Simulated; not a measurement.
# Cr3Pd: the cost of one run

Computed with an electronic-structure code (DFT PBE, scalar-relativistic, plane waves, PAW, unless a step's input says otherwise).

1 further run of the same task is left out (set aside as unsound or not needed).

### Step 1. The system as given

It takes space group Pm-3m (No. 221, cubic). Conventional cell: a = 3.722 Å, b = 3.722 Å, c = 3.722 Å, α = 90.00°, β = 90.00°, γ = 90.00°. Cu (site symmetry 4/mmm) has 8 Cu at 2.63 Å and 4 Pd at 2.63 Å as nearest neighbours. Around Pd (site symmetry m-3m) lie 12 Cu at 2.63 Å.

As a file:

```xyz
4
Lattice="3.7220 0.0000 0.0000 0.0000 3.7220 0.0000 0.0000 0.0000 3.7220" Properties=species:S:1:pos:R:3 pbc="T T T"
Cu    0.0000    1.8610    1.8610
Cu    1.8610    0.0000    1.8610
Cu    1.8610    1.8610    0.0000
Pd    0.0000    0.0000    0.0000
```

The structure comes from the Crystallography Open Database.

### Step 2. Substitution of an element, cell strained: Cu → Cr, first probe

What differs from the listed cell: Cr takes all sites of Cu, and lengths are scaled by 1.024 as a first guess of the size; strain xx, yy, zz, yz, xz, xy = -2.9, -2.9, -2.9, +0.0, +0.0, +0.0 %.

File input.yaml:

```yaml
crystal:
  lattice:
    - [3.698035329, 0.0, 0.0]
    - [0.0, 3.698035329, 0.0]
    - [0.0, 0.0, 3.698035329]
  atoms:
    - { symbol: Cr, position: [0.0, 0.5, 0.5], spin: 3.0 }
    - { symbol: Cr, position: [0.5, 0.0, 0.5], spin: 3.0 }
    - { symbol: Cr, position: [0.5, 0.5, 0.0], spin: 3.0 }
    - { symbol: Pd, position: [0.0, 0.0, 0.0] }
basis:
  ecutwfc: 420
kpoints:
  mp_grid: { grid: [6, 6, 6] }
hamiltonian:
  xc: pbe
scf:
  occupations: { method: gaussian, width: 0.1 }
  lower_state_search: "off"
output:
  forces: true
  stress: true
  eigenvalues: true
  populations: true
magnetization:
  spin_polarized: true
```

The run is started by

```
$ dft run input.yaml --threads 1 --pin off --max-ram 1331MiB --backend cpu --events-out ev --progress --plain --runs-dir out
```

**Question.** How long does this run take on 1 thread of an x86-64 CPU, shared host, and how much memory does it need?

About 19 s, with a peak of 0.37 GiB.
